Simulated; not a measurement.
# Al started on a Y site in rocksalt YN, 64 atoms, charge 0

Aim: let the atoms about the defect relax, then find its formation energy and its levels in the gap by PBEsol, HSE06 and r²SCAN.

Program: an electronic-structure code, PAW, plane waves. These are calculated values, not measurements.

## Step 1: The starting cell

64 atoms (32 N, 31 Y, 1 Al); a = 9.713 Å, b = 9.713 Å, c = 9.713 Å, α = 90.00°, β = 90.00°, γ = 90.00°. All atoms were shaken off their sites by about 0.02 Å along each axis. Defect site 1: (0.500, 0.500, 0.500).

Plan of the steps: (2) PBEsol relaxation at the single k point (¼, ¼, ¼), on 1 × NVIDIA H100 80GB HBM3 with 2 threads of AMD EPYC 7R13; (3) HSE06 single point at the single k point (¼, ¼, ¼), on 1 × NVIDIA H100 80GB HBM3 with 2 threads of AMD EPYC 7R13; (4) r²SCAN single point at the single k point (¼, ¼, ¼), on 1 × NVIDIA H100 80GB HBM3 with 2 threads of AMD EPYC 7R13.

## Step 2: PBEsol relaxation in the fixed cell

File in.yaml:

```yaml
crystal:
  lattice:
    - [9.712896, 0.000000, 0.000000]
    - [0.000000, 9.712896, 0.000000]
    - [0.000000, 0.000000, 9.712896]
  atoms:
    - { symbol: N, position: [0.249028, 0.000233, 0.002575] }
    - { symbol: N, position: [0.247849, 0.000054, 0.498531] }
    - { symbol: N, position: [0.249731, 0.504470, 0.003639] }
    - { symbol: N, position: [0.251233, 0.500787, 0.503646] }
    - { symbol: N, position: [0.749729, 0.998997, 0.002373] }
    - { symbol: N, position: [0.751510, 0.996427, 0.499049] }
    - { symbol: N, position: [0.750805, 0.501377, 0.002694] }
    - { symbol: N, position: [0.752511, 0.501205, 0.503046] }
    - { symbol: N, position: [0.001673, 0.251319, 0.001706] }
    - { symbol: N, position: [0.000760, 0.248388, 0.503633] }
    - { symbol: N, position: [0.000337, 0.748897, 0.000965] }
    - { symbol: N, position: [0.999613, 0.746131, 0.497639] }
    - { symbol: N, position: [0.501968, 0.251034, 0.002001] }
    - { symbol: N, position: [0.501919, 0.249610, 0.497704] }
    - { symbol: N, position: [0.496667, 0.745472, 0.000946] }
    - { symbol: N, position: [0.497420, 0.748343, 0.500521] }
    - { symbol: N, position: [0.000456, 0.000570, 0.252148] }
    - { symbol: N, position: [0.001127, 0.997518, 0.749858] }
    - { symbol: N, position: [0.000399, 0.496468, 0.250670] }
    - { symbol: N, position: [0.998847, 0.503060, 0.749802] }
    - { symbol: N, position: [0.498299, 0.998880, 0.251651] }
    - { symbol: N, position: [0.498380, 0.001922, 0.747818] }
    - { symbol: N, position: [0.498647, 0.499087, 0.249943] }
    - { symbol: N, position: [0.499643, 0.501778, 0.748712] }
    - { symbol: N, position: [0.253159, 0.253759, 0.250223] }
    - { symbol: N, position: [0.246604, 0.249898, 0.752156] }
    - { symbol: N, position: [0.245301, 0.748567, 0.249360] }
    - { symbol: N, position: [0.252061, 0.752529, 0.750241] }
    - { symbol: N, position: [0.750836, 0.251844, 0.252728] }
    - { symbol: N, position: [0.751358, 0.250690, 0.749960] }
    - { symbol: N, position: [0.744952, 0.749845, 0.250154] }
    - { symbol: N, position: [0.750355, 0.750599, 0.749076] }
    - { symbol: Y, position: [0.000696, 0.000851, 0.001659] }
    - { symbol: Y, position: [0.001443, 0.998575, 0.496640] }
    - { symbol: Y, position: [0.995538, 0.497899, 0.003770] }
    - { symbol: Y, position: [0.001509, 0.500469, 0.497842] }
    - { symbol: Y, position: [0.499276, 0.998360, 0.997869] }
    - { symbol: Y, position: [0.500550, 0.998616, 0.500539] }
    - { symbol: Y, position: [0.500216, 0.502907, 0.998192] }
    - { symbol: Y, position: [0.254174, 0.249344, 0.999803] }
    - { symbol: Y, position: [0.245665, 0.248661, 0.500652] }
    - { symbol: Y, position: [0.251739, 0.750011, 0.997612] }
    - { symbol: Y, position: [0.252692, 0.751705, 0.501896] }
    - { symbol: Y, position: [0.750241, 0.250740, 0.004669] }
    - { symbol: Y, position: [0.752526, 0.248521, 0.500758] }
    - { symbol: Y, position: [0.750642, 0.749379, 0.996866] }
    - { symbol: Y, position: [0.747428, 0.752552, 0.502816] }
    - { symbol: Y, position: [0.246800, 0.001993, 0.248937] }
    - { symbol: Y, position: [0.251100, 0.001429, 0.748845] }
    - { symbol: Y, position: [0.248736, 0.502485, 0.253823] }
    - { symbol: Y, position: [0.251161, 0.500957, 0.749320] }
    - { symbol: Y, position: [0.750653, 0.002012, 0.252467] }
    - { symbol: Y, position: [0.750522, 0.997744, 0.753387] }
    - { symbol: Y, position: [0.749556, 0.504446, 0.251820] }
    - { symbol: Y, position: [0.752509, 0.504461, 0.750870] }
    - { symbol: Y, position: [0.000341, 0.252085, 0.249627] }
    - { symbol: Y, position: [0.004678, 0.248884, 0.753479] }
    - { symbol: Y, position: [0.000704, 0.750708, 0.250479] }
    - { symbol: Y, position: [0.998029, 0.749283, 0.749205] }
    - { symbol: Y, position: [0.500254, 0.250627, 0.250476] }
    - { symbol: Y, position: [0.498204, 0.249684, 0.748211] }
    - { symbol: Y, position: [0.502916, 0.753742, 0.249533] }
    - { symbol: Y, position: [0.498781, 0.749785, 0.748438] }
    - { symbol: Al, position: [0.500000, 0.502150, 0.503124] }
  symmetry: { detect: false }
kpoints:
  mp_grid: { grid: [1, 1, 1], shift: [0.25, 0.25, 0.25] }
hamiltonian:
  xc: pbesol
scf:
  occupations: { method: fermi_dirac, width: 0.01 }
relax:
  f_tol: 0.03
  max_steps: 80
  escape_saddle: false
  adjacent_minimum: "off"
output:
  forces: true
  eigenvalues: true
  populations: true
```

Started as:

```bash
> dft run in.yaml --threads 2 --pin off --max-ram 30400MiB --runs-dir r --events-out ev --progress --plain --backend cuda --devices 0, --max-vram 18GiB
```

After this run come: HSE06 on the final geometry; Single point with r²SCAN.

Q: Predict the outcome of this session. Wanted: for each run, formation energy; host gap; top filled to lowest empty.

As calculated:

```
             level        time  formation energy (eV)  host gap (eV)  top filled to lowest empty (eV)
PBEsol, relaxation  51 s (GPU)                   2.99           0.01                             1.53
             HSE06  74 s (GPU)                   3.01           0.98                             2.59
            r²SCAN  32 s (GPU)                   3.01           0.38                             1.95
```

| quantity | value |
| --- | --- |
| relaxation | 8 recorded steps, 0.85 eV gained |
| largest shift | 0.45 Å (Al64) |

**What this shows.** The relaxation lowers the energy by 0.85 eV; the largest shift is 0.45 Å (Al64). The formation energy goes from 2.99 eV (PBEsol) to 3.01 eV (r²SCAN). The reservoirs are the elements' reference phases; where the defect changes the composition, the value depends on that choice. The HSE06 single point took about 2.3 times as long as the r²SCAN one on the same kind of device. The host's edges were read at Γ, so band-like levels at this k point need not coincide with them. One k point and a cell of this size can leave errors of several tenths of an eV.
